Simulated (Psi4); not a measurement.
**A workflow on [B2H2F2]− (SMILES [BH2-]B(F)F)**

Wanted: a geometry optimisation (doublet [B2H2F2]−, UM06-2X/6-31G), then a single-point energy (singlet B2H2F2, M06-2X/6-31G), then a structure relaxation (singlet B2H2F2, M06-2X/6-31G), then the energy (doublet [B2H2F2]−, UM06-2X/6-31G) of B2F2H2. 

Program for the calculation: Psi4 1.11.

**1. The molecule**

The species is [B2H2F2]− (6 atoms), meant as a doublet with charge -1. SMILES: `[BH2-]B(F)F`. Geometry: relaxed at GFN2-xTB. This is one conformer, not always the lowest. The run starts from this shape.

Bond lengths: B1–B2 1.572 Å, B2–F3 1.417 Å, B2–F4 1.416 Å, B1–H5 1.209 Å, B1–H6 1.208 Å. Angles: B1–B2–F3 127.4°, B1–B2–F4 127.5°, F3–B2–F4 105.1°, B2–B1–H5 123.6°, B2–B1–H6 123.6°, H5–B1–H6 112.7°.

**2. A geometry optimisation at UM06-2X/6-31G (density fitting) (run 1)**

job.py reads:

```python
import psi4

psi4.set_memory(1600000000)
psi4.set_num_threads(1)
psi4.core.set_output_file('run.log', False)

mol = psi4.geometry("""
-1 2
B
B 1 1.572111
F 2 1.417081 1 127.42625
F 2 1.41623 3 105.1012 1 179.79034
H 1 1.208668 2 123.62613 4 -179.8578
H 1 1.208384 5 112.73818 2 179.90216
units angstrom
symmetry c1
""")

options = {'reference': 'uks'}
psi4.set_options(options)

e_tot, wfn = psi4.optimize("m06-2x/6-31G", molecule=mol, return_wfn=True)
print(f'total energy {e_tot:.8f} hartree = {e_tot * 27.211386:.5f} eV')
print(mol.to_string(dtype='xyz', units='Angstrom'))
for k, v in sorted(psi4.core.scalar_variables().items()):
    print(f'{k:45s} {v:18.10f}')
```

Command:

```console
python job.py
```

run.log:

```text
[...]
  Running in c1 symmetry.
[...]
  Nuclear repulsion =   91.248502096095351
[...]
  Multiplicity = 2
[...]
  Nalpha       = 16
  Nbeta        = 15
[...]
    Number of basis functions: 40
[...]
   @DF-UKS iter   1:  -250.42769631447200   -8.46464e-01   1.16420e-02 ADIIS/DIIS
[...]
   @DF-UKS iter   7:  -250.54378145486208   -2.47269e-12   8.47661e-09 DIIS
[...]
   @S^2 Observed:                7.520418402E-01
[...]
  @DF-UKS Final Energy:  -250.54378145486208
   => Energetics <=
    Nuclear Repulsion Energy =             90.4068989387073856
    One-Electron Energy =                -533.1453089607390439
    Two-Electron Energy =                 206.6061868419171219
    DFT Exchange-Correlation Energy =     -14.4115582747475646
    Empirical Dispersion Energy =           0.0000000000000000
    VV10 Nonlocal Energy =                  0.0000000000000000
    Total Energy =                       -250.5437814548620850
[...]
  -Total Gradient:
     Atom            X                  Y                   Z
    ------   -----------------  -----------------  -----------------
       1       -0.000006434644     0.000000516859     0.000085704077
       2        0.000000826662     0.000002205416     0.000117762938
       3        0.000000516296     0.000010087199     0.000064962344
       4        0.000000450326    -0.000012250311     0.000066014138
       5        0.000002368182    -0.000000302924     0.000079106056
       6        0.000002403451    -0.000000561821     0.000078165747
[...]
```

On the terminal:

```text
Some dependencies such as QCElemental have not yet finished migration to pydantic v2. If issues are encountered please downgrade pydantic or upgrade QCElemental as appropriate
	Energy has increased in a minimization.
	Energy ratio indicates iffy step.
	Intrafrag trust radius decreased to   0.25.
Optimizer: Optimization complete!
total energy -250.54378145 hartree = -6817.64355 eV
6
-1 2 B2F2H2
B                    -0.000002303339     0.000014873163    -1.770952407546
B                    -0.000002303339     0.000014873163    -0.155135631939
F                    -0.000002303339    -1.143843616165     0.685763098656
F                    -0.000005005864     1.143826937777     0.685819586457
H                     0.000091814004    -1.029552438974    -2.407623973020
H                     0.000096293553     1.029541897809    -2.407685520862

CURRENT ENERGY                                   -250.5437814549
CURRENT REFERENCE ENERGY                         -250.5437814549
DD SOLVATION ENERGY                                 0.0000000000
DFT FUNCTIONAL TOTAL ENERGY                      -250.5437814549
DFT TOTAL ENERGY                                 -250.5437814549
DFT VV10 ENERGY                                     0.0000000000
DFT XC ENERGY                                     -14.4115582747
GRID ELECTRONS ALPHA                               16.0000205089
GRID ELECTRONS BETA                                15.0000201529
GRID ELECTRONS TOTAL                               31.0000406617
NUCLEAR REPULSION ENERGY                           90.4068989387
ONE-ELECTRON ENERGY                              -533.1453089607
OPTIMIZATION ITERATIONS                             6.0000000000
PCM POLARIZATION ENERGY                             0.0000000000
PE ENERGY                                           0.0000000000
SCF ITERATION ENERGY                             -250.5437814549
SCF ITERATIONS                                      7.0000000000
SCF TOTAL ENERGY                                 -250.5437814549
TWO-ELECTRON ENERGY                               206.6061868419
XC GRID RADIAL POINTS                              75.0000000000
XC GRID SPHERICAL POINTS                          302.0000000000
XC GRID TOTAL POINTS                           129280.0000000000
```

Wall time 32 s (1 thread of Intel Xeon Platinum 8559C (Emerald Rapids), shared host); peak memory 0.56 GiB.

The path in brief:

| step | energy from the first frame kept (eV) | largest force (eV/Å) |
| --- | --- | --- |
| 0 | 0.0000 | 1.3178 |
| 1 | -0.0364 | 0.1427 |
| 2 | -0.0383 | 0.0666 |
| 3 | -0.0381 | 0.0894 |
| 4 | -0.0388 | 0.0159 |
| 5 | -0.0388 | 0.0061 |

After the run. Bond lengths: B1–B2 1.616 Å, B2–F3 1.420 Å, B2–F4 1.420 Å, B1–H5 1.211 Å, B1–H6 1.211 Å. Angles: B1–B2–F3 126.3°, B1–B2–F4 126.3°, F3–B2–F4 107.4°, B2–B1–H5 121.7°, B2–B1–H6 121.7°, H5–B1–H6 116.5°.

**3. Singlet neutral B2H2F2: the energy at M06-2X/6-31G (density fitting) (run 2)**

job.inp reads:

```
memory 1600 MB

molecule {
  0 1
  B     -0.338297     0.772589    -0.225852
  B      0.286329    -0.657472     0.193233
  F     -0.063991    -1.920482    -0.352299
  F      1.286771    -0.882990     1.174950
  H     -1.192250     0.869132    -1.078380
  H      0.023510     1.803061     0.296238
}

set {
  basis 6-31G
}

energy_value, wavefunction = energy("m06-2x", return_wfn=True)
print_variables()
```

Command:

```console
psi4 job.inp job.out -n 1
```

job.out:

```text
[...]
  Running in c1 symmetry.
[...]
  Nuclear repulsion =   90.406897470739949
[...]
  Multiplicity = 1
[...]
  Nalpha       = 15
  Nbeta        = 15
[...]
    Number of basis functions: 40
[...]
   @DF-RKS iter   1:  -250.44336056587309   -8.95602e-01   8.91683e-03 DIIS/ADIIS
[...]
   @DF-RKS iter   7:  -250.49411161160197   -4.28352e-09   2.21300e-07 DIIS
[...]
  @DF-RKS Final Energy:  -250.49411161160197
   => Energetics <=
    Nuclear Repulsion Energy =             90.4068974707399491
    One-Electron Energy =                -525.4805974043420065
    Two-Electron Energy =                 198.8349275238509790
    DFT Exchange-Correlation Energy =     -14.2553392018509282
    Empirical Dispersion Energy =           0.0000000000000000
    VV10 Nonlocal Energy =                  0.0000000000000000
    Total Energy =                       -250.4941116116019657
[...]
 Multipole Moments:
 ------------------------------------------------------------------------------------
     Multipole            Electronic (a.u.)      Nuclear  (a.u.)        Total (a.u.)
 ------------------------------------------------------------------------------------
 L = 1.  Multiply by 2.5417464519 to convert [e a0] to [Debye]
 Dipole X            :          1.1813621           -1.5350515           -0.3536893
 Dipole Y            :         -2.7049993            3.5147387            0.8097394
 Dipole Z            :          0.7929094           -1.0301527           -0.2372433
 Magnitude           :                                                    0.9149090
[...]
```

Run time: 4.8 s. Hardware: 1 thread of Intel Xeon Platinum 8559C (Emerald Rapids), shared host; peak memory 0.53 GiB.

**4. Singlet neutral B2H2F2: a structure relaxation at M06-2X/6-31G (density fitting) (run 3)**

job.inp reads:

```
memory 1.6 GB

molecule {
  0 1
  B     -0.63928868     1.45998162    -0.42679842
  B      0.54108339    -1.24244201     0.36515745
  F     -0.12092546    -3.62918501    -0.66574862
  F      2.43164478    -1.66860927     2.22033371
  H     -2.25302597     1.64242145    -2.03784286
  H      0.04442746     3.40729148     0.55980869
  units bohr
  symmetry c1
}


E, wfn = optimize('m06-2x/6-31G', return_wfn=True)
print_variables()
```

Command:

```console
psi4 -i job.inp -o job.out -n 1
```

job.out:

```text
[...]
  Running in c1 symmetry.
[...]
  Nuclear repulsion =   90.406897447924507
[...]
  Multiplicity = 1
[...]
  Nalpha       = 15
  Nbeta        = 15
[...]
    Number of basis functions: 40
[...]
   @DF-RKS iter   1:  -250.44336056532717   -8.95602e-01   8.91683e-03 ADIIS/DIIS
[...]
   @DF-RKS iter   6:  -250.50393199100660   -4.37694e-12   7.18657e-09 DIIS
[...]
    Orbital Energies [Eh]
    ---------------------
    Doubly Occupied:
       1A    -25.267713     2A    -25.267681     3A     -7.173574
       4A     -7.077273     5A     -1.377119     6A     -1.343211
       7A     -0.673344     8A     -0.624035     9A     -0.606040
      10A     -0.570885    11A     -0.549559    12A     -0.513523
      13A     -0.505764    14A     -0.430157    15A     -0.399239
[...]
  @DF-RKS Final Energy:  -250.50393199100660
   => Energetics <=
    Nuclear Repulsion Energy =             91.5526976949292930
    One-Electron Energy =                -527.5508631265582835
    Two-Electron Energy =                 199.7628897333498799
    DFT Exchange-Correlation Energy =     -14.2686562927274885
    Empirical Dispersion Energy =           0.0000000000000000
    VV10 Nonlocal Energy =                  0.0000000000000000
    Total Energy =                       -250.5039319910065956
[...]
  -Total Gradient:
     Atom            X                  Y                   Z
    ------   -----------------  -----------------  -----------------
       1        0.000003981445     0.000116940586    -0.000082950085
       2        0.000019073482     0.000071036139    -0.000064930249
       3       -0.000050617532     0.000074945802     0.000019172408
       4       -0.000070617212     0.000059542851    -0.000003506006
       5       -0.000053769417     0.000058874031     0.000007285374
       6       -0.000053634475     0.000059044915     0.000007556094
[...]
```

The script printed:

```text
Optimizer: Optimization complete!
```

It took 26 s on 1 thread of Intel Xeon Platinum 8559C (Emerald Rapids), shared host; peak memory 0.56 GiB.

Step by step:

| step | energy from the first frame kept (eV) | largest force (eV/Å) |
| --- | --- | --- |
| 0 | 0.0000 | 5.1746 |
| 1 | -0.2500 | 1.0864 |
| 2 | -0.2668 | 0.0938 |
| 3 | -0.2672 | 0.0271 |
| 4 | -0.2672 | 0.0300 |
| 5 | -0.2672 | 0.0067 |
| 6 | -0.2672 | 0.0074 |

After the run. Bond lengths: B1–B2 1.712 Å, B2–F3 1.361 Å, B2–F4 1.361 Å, B1–H5 1.189 Å, B1–H6 1.189 Å. Angles: B1–B2–F3 122.9°, B1–B2–F4 122.9°, F3–B2–F4 114.2°, B2–B1–H5 120.6°, B2–B1–H6 120.6°, H5–B1–H6 118.9°.

**5. The energy at UM06-2X/6-31G (density fitting) (run 4)**

job.dat reads:

```
memory 1600 MB

molecule mol {
  -1 2
  B     -0.343524     0.785640    -0.230115
  B      0.318149    -0.729247     0.213830
  F     -0.071212    -1.902030    -0.356359
  F      1.277886    -0.865751     1.169030
  H     -1.182138     0.856249    -1.069498
  H      0.026508     1.784637     0.297052
  units angstrom
}

set {
  basis 6-31G
  reference uks
}

e_tot, wfn = energy("m06-2x", return_wfn=True)
print_variables()
```

Command:

```console
psi4 -n 1 job.dat job.out
```

job.out:

```text
[...]
  Running in c1 symmetry.
[...]
  Nuclear repulsion =   91.552709113136189
[...]
  Multiplicity = 2
[...]
  Nalpha       = 16
  Nbeta        = 15
[...]
    Number of basis functions: 40
[...]
   @DF-UKS iter   1:  -250.41855652351362   -7.97571e-01   1.15463e-02 DIIS/ADIIS
[...]
   @DF-UKS iter   8:  -250.53418280660662   -1.88492e-08   3.81941e-07 DIIS
[...]
   @S^2 Observed:                7.519525405E-01
[...]
  @DF-UKS Final Energy:  -250.53418280660662
   => Energetics <=
    Nuclear Repulsion Energy =             91.5527091131361885
    One-Electron Energy =                -535.1109203454907401
    Two-Electron Energy =                 207.4448957985533468
    DFT Exchange-Correlation Energy =     -14.4208673728054055
    Empirical Dispersion Energy =           0.0000000000000000
    VV10 Nonlocal Energy =                  0.0000000000000000
    Total Energy =                       -250.5341828066066228
[...]
 Multipole Moments:
 ------------------------------------------------------------------------------------
     Multipole            Electronic (a.u.)      Nuclear  (a.u.)        Total (a.u.)
 ------------------------------------------------------------------------------------
 L = 1.  Multiply by 2.5417464519 to convert [e a0] to [Debye]
 Dipole X            :          2.1718256           -1.5329283            0.6388973
 Dipole Y            :         -4.9701232            3.5077229           -1.4624003
 Dipole Z            :          1.4556574           -1.0272255            0.4284319
 Magnitude           :                                                    1.6523796
[...]
```

It took 5.7 s on 1 thread of Intel Xeon Platinum 8559C (Emerald Rapids), shared host; peak memory 0.53 GiB.

**6. Summary of results**

```
                                                                quantity          value
                           run 1, UM06-2X/6-31G: total energy at the end  -250.54378 Eh
                run 1, UM06-2X/6-31G: HOMO energy (highest over α and β)        0.27 eV
                 run 1, UM06-2X/6-31G: LUMO energy (lowest over α and β)        5.21 eV
                                              run 1, UM06-2X/6-31G: ⟨S²⟩          0.752
                             singlet neutral B2H2F2, run 2: total energy  -250.49411 Eh
                            singlet neutral B2H2F2, run 2: dipole moment         2.33 D
                              singlet neutral B2H2F2, run 2: HOMO energy      -11.55 eV
                              singlet neutral B2H2F2, run 2: LUMO energy       -2.77 eV
                            singlet neutral B2H2F2, run 2: HOMO–LUMO gap        8.78 eV
                  singlet neutral B2H2F2, run 3: total energy at the end  -250.50393 Eh
                            singlet neutral B2H2F2, run 3: dipole moment         1.74 D
                              singlet neutral B2H2F2, run 3: HOMO energy      -10.86 eV
                              singlet neutral B2H2F2, run 3: LUMO energy       -2.26 eV
                            singlet neutral B2H2F2, run 3: HOMO–LUMO gap        8.61 eV
                                      run 4, UM06-2X/6-31G: total energy  -250.53418 Eh
                run 4, UM06-2X/6-31G: HOMO energy (highest over α and β)        0.81 eV
                 run 4, UM06-2X/6-31G: LUMO energy (lowest over α and β)        5.66 eV
adiabatic ionisation energy (to the singlet neutral, no zero-point term)       1.084 eV
```

The adiabatic ionisation energy (to the singlet neutral, no zero-point term) is 1.08 eV (105 kJ/mol). The optimisation (run 1, UM06-2X/6-31G) took 6 steps and changed the energy by -0.039 eV. The HOMO (run 1, UM06-2X/6-31G) lies at positive energy, 0.27 eV; only total energies tell whether the electron is bound. The optimisation (singlet neutral B2H2F2, run 3) took 7 steps and changed the energy by -0.267 eV. The HOMO (run 4, UM06-2X/6-31G) lies at positive energy, 0.81 eV; only total energies tell whether the electron is bound.
